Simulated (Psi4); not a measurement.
**InH2ClO (SMILES [OH][InH][Cl]): BP86/def2-QZVP (density fitting, core potential, sweep point 5)**

What is the vertical singlet–triplet gap of InH2ClO at BP86/def2-QZVP (density fitting, core potential, sweep point 5)? The job is set up through a Python script.

The calculation is run with Psi4 1.11.

### Step 1. Starting point

InH2ClO has 5 atoms, charge 0, and is taken as a singlet. SMILES: `[OH][InH][Cl]`. The coordinates come from a PBE0-D4/def2-TZVP relaxation. This is one conformer, not always the lowest.

Bond lengths: O1–In2 1.968 Å, In2–Cl3 2.333 Å, O1–H4 0.961 Å, In2–H5 1.688 Å. Angles: O1–In2–Cl3 109.8°, O1–In2–H5 126.8°, Cl3–In2–H5 123.4°, In2–O1–H4 111.6°.

### Step 2. The energy at BP86/def2-QZVP (density fitting, core potential, sweep point 5)

The input, calc.py:

```python
import psi4

psi4.set_memory('1600 MB')
psi4.set_num_threads(1)
psi4.core.set_output_file('psi4.out', False)

m = psi4.geometry("""
O     -2.62690829     0.24906590    -1.09037197
In     0.84943189     0.75929196     0.12698960
Cl     2.43377828    -3.01845954     1.75820119
H     -3.17795242    -1.46415980    -0.84470758
H      2.52146157     3.47426148     0.05007774
units au
symmetry c1
""")

options = {'basis': 'def2-QZVP', 'puream': True, 'scf_type': 'df', 'dft_radial_points': 99, 'dft_spherical_points': 590}
psi4.set_options(options)

E, wfn = psi4.energy("bp86", return_wfn=True)
print('E =', round(E, 9))
for k, v in sorted(psi4.core.scalar_variables().items()):
    print(f'{k:45s} {v:18.10f}')
```

Started as:

```
python calc.py
```

psi4.out, shortened:

```text
[...]
    !!!  WARNING: ECP capability is in beta. Please check occupations closely.  !!!
[...]
  Running in c1 symmetry.
[...]
  Nuclear repulsion =  168.631608986548400
[...]
  Multiplicity = 1
[...]
  Nalpha       = 24
  Nbeta        = 24
[...]
    Number of basis functions: 269
[...]
   @DF-RKS iter   1:  -726.53450783573760   -6.40338e-01   4.37136e-03 ADIIS/DIIS
[...]
   @DF-RKS iter  11:  -727.05675713423034   -2.40460e-08   4.81989e-07 DIIS
[...]
    Orbital Energies [Eh]
    ---------------------
    Doubly Occupied:
       1A   -100.701841     2A    -18.770692     3A     -9.166675
       4A     -6.986583     5A     -6.981894     6A     -6.981040
       7A     -4.513080     8A     -2.959562     9A     -2.951312
      10A     -2.948460    11A     -0.898245    12A     -0.753219
      13A     -0.723478    14A     -0.720872    15A     -0.718637
      16A     -0.714766    17A     -0.689701    18A     -0.442541
      19A     -0.380023    20A     -0.320190    21A     -0.293602
      22A     -0.288796    23A     -0.271576    24A     -0.270777
[...]
  @DF-RKS Final Energy:  -727.05675713423034
   => Energetics <=
    Nuclear Repulsion Energy =            168.6316089865484003
    One-Electron Energy =               -1411.9493386416525027
    Two-Electron Energy =                 570.7489598191075402
    DFT Exchange-Correlation Energy =     -54.4879872982337403
    Empirical Dispersion Energy =           0.0000000000000000
    VV10 Nonlocal Energy =                  0.0000000000000000
    Total Energy =                       -727.0567571342303381
[...]
 Multipole Moments:
 ------------------------------------------------------------------------------------
     Multipole            Electronic (a.u.)      Nuclear  (a.u.)        Total (a.u.)
 ------------------------------------------------------------------------------------
 L = 1.  Multiply by 2.5417464519 to convert [e a0] to [Debye]
 Dipole X            :          2.5849572           -2.4960263            0.0889310
 Dipole Y            :         28.3776783          -27.8502221            0.5274562
 Dipole Z            :         -6.6103726            6.5035037           -0.1068689
 Magnitude           :                                                    0.5454720
[...]
```

The script printed:

```text
E = -727.056757134
CURRENT ENERGY                                   -727.0567571342
CURRENT REFERENCE ENERGY                         -727.0567571342
DD SOLVATION ENERGY                                 0.0000000000
DFT FUNCTIONAL TOTAL ENERGY                      -727.0567571342
DFT TOTAL ENERGY                                 -727.0567571342
DFT VV10 ENERGY                                     0.0000000000
DFT XC ENERGY                                     -54.4879872982
GRID ELECTRONS ALPHA                               24.0000012916
GRID ELECTRONS BETA                                24.0000012916
GRID ELECTRONS TOTAL                               48.0000025832
NUCLEAR REPULSION ENERGY                          168.6316089865
ONE-ELECTRON ENERGY                             -1411.9493386417
PCM POLARIZATION ENERGY                             0.0000000000
PE ENERGY                                           0.0000000000
SCF ITERATION ENERGY                             -727.0567571342
SCF ITERATIONS                                     11.0000000000
SCF TOTAL ENERGY                                 -727.0567571342
TWO-ELECTRON ENERGY                               570.7489598191
XC GRID RADIAL POINTS                              99.0000000000
XC GRID SPHERICAL POINTS                          590.0000000000
XC GRID TOTAL POINTS                           281658.0000000000
```

Wall time 39 s (1 thread of AMD EPYC 7R43 (Zen 3), shared host); peak memory 1.2 GiB.

### Step 3. The triplet, same level

The input, clh2ino.py:

```python
import psi4

psi4.set_memory('1600 MB')
psi4.set_num_threads(1)
psi4.core.set_output_file('clh2ino.out', False)

mol = psi4.geometry("""
0 3
O     -2.62690829     0.24906590    -1.09037197
In     0.84943189     0.75929196     0.12698960
Cl     2.43377828    -3.01845954     1.75820119
H     -3.17795242    -1.46415980    -0.84470758
H      2.52146157     3.47426148     0.05007774
units au
symmetry c1
""")

options = {'basis': 'def2-QZVP', 'reference': 'uks', 'puream': True, 'scf_type': 'df', 'dft_radial_points': 99, 'dft_spherical_points': 590, 'maxiter': 150}
psi4.set_options(options)

e_tot, wfn = psi4.energy("bp86", molecule=mol, return_wfn=True)
print('E =', round(e_tot, 9))
for k, v in sorted(psi4.core.scalar_variables().items()):
    print(f'{k:45s} {v:18.10f}')
```

Started as:

```
python clh2ino.py
```

clh2ino.out, shortened:

```text
[...]
    !!!  WARNING: ECP capability is in beta. Please check occupations closely.  !!!
[...]
  Running in c1 symmetry.
[...]
  Nuclear repulsion =  168.631608986548400
[...]
  Multiplicity = 3
[...]
  Nalpha       = 25
  Nbeta        = 23
[...]
    Number of basis functions: 269
[...]
   @DF-UKS iter   1:  -726.13458910937470   -2.40420e-01   4.78629e-03 DIIS/ADIIS
[...]
   @DF-UKS iter  24:  -726.87654428339499   -8.30130e-08   8.28091e-07 DIIS
[...]
   @S^2 Observed:                2.004080953E+00
[...]
    Orbital Energies [Eh]
    ---------------------
    Alpha Occupied:
       1A   -100.741195     2A    -18.810819     3A     -9.205998
       4A     -7.028028     5A     -7.022246     6A     -7.019105
       7A     -4.497240     8A     -2.939535     9A     -2.936754
      10A     -2.935750    11A     -0.938491    12A     -0.777891
      13A     -0.712911    14A     -0.705294    15A     -0.704215
      16A     -0.703805    17A     -0.693702    18A     -0.464540
      19A     -0.402882    20A     -0.353416    21A     -0.328592
      22A     -0.322363    23A     -0.317524    24A     -0.302466
      25A     -0.110077
    Alpha Virtual:
[...]
  @DF-UKS Final Energy:  -726.87654428339499
   => Energetics <=
    Nuclear Repulsion Energy =            168.6316089865484003
    One-Electron Energy =               -1411.2118677872449553
    Two-Electron Energy =                 570.1584453711769811
    DFT Exchange-Correlation Energy =     -54.4547308538754322
    Empirical Dispersion Energy =           0.0000000000000000
    VV10 Nonlocal Energy =                  0.0000000000000000
    Total Energy =                       -726.8765442833949919
[...]
 Multipole Moments:
 ------------------------------------------------------------------------------------
     Multipole            Electronic (a.u.)      Nuclear  (a.u.)        Total (a.u.)
 ------------------------------------------------------------------------------------
 L = 1.  Multiply by 2.5417464519 to convert [e a0] to [Debye]
 Dipole X            :          2.4336264           -2.4960263           -0.0623998
 Dipole Y            :         27.8756699          -27.8502221            0.0254478
 Dipole Z            :         -6.4165466            6.5035037            0.0869571
 Magnitude           :                                                    0.1100131
[...]
```

Standard output:

```text
E = -726.876544283
CURRENT ENERGY                                   -726.8765442834
CURRENT REFERENCE ENERGY                         -726.8765442834
DD SOLVATION ENERGY                                 0.0000000000
DFT FUNCTIONAL TOTAL ENERGY                      -726.8765442834
DFT TOTAL ENERGY                                 -726.8765442834
DFT VV10 ENERGY                                     0.0000000000
DFT XC ENERGY                                     -54.4547308539
GRID ELECTRONS ALPHA                               25.0000015305
GRID ELECTRONS BETA                                23.0000012538
GRID ELECTRONS TOTAL                               48.0000027843
NUCLEAR REPULSION ENERGY                          168.6316089865
ONE-ELECTRON ENERGY                             -1411.2118677872
PCM POLARIZATION ENERGY                             0.0000000000
PE ENERGY                                           0.0000000000
SCF ITERATION ENERGY                             -726.8765442834
SCF ITERATIONS                                     24.0000000000
SCF TOTAL ENERGY                                 -726.8765442834
TWO-ELECTRON ENERGY                               570.1584453712
XC GRID RADIAL POINTS                              99.0000000000
XC GRID SPHERICAL POINTS                          590.0000000000
XC GRID TOTAL POINTS                           281658.0000000000
```

Wall time 2 min (1 thread of AMD EPYC 7R43 (Zen 3), shared host); peak memory 1.2 GiB.

### Step 4. Outcome

At BP86/def2-QZVP (density fitting, core potential, sweep point 5):

| quantity | value |
| --- | --- |
| singlet: total energy | -727.05676 Eh |
| singlet: dipole moment | 1.39 D |
| singlet: HOMO energy | -7.37 eV |
| singlet: LUMO energy | -2.47 eV |
| singlet: HOMO–LUMO gap | 4.90 eV |
| triplet: total energy | -726.87654 Eh |
| triplet: dipole moment | 0.28 D |
| triplet: HOMO energy (highest over α and β) | -3.00 eV |
| triplet: ⟨S²⟩ | 2.004 |
| vertical energy of the triplet above the singlet | 4.904 eV |

At this shape the triplet lies 4.90 eV (113 kcal/mol) above the singlet.
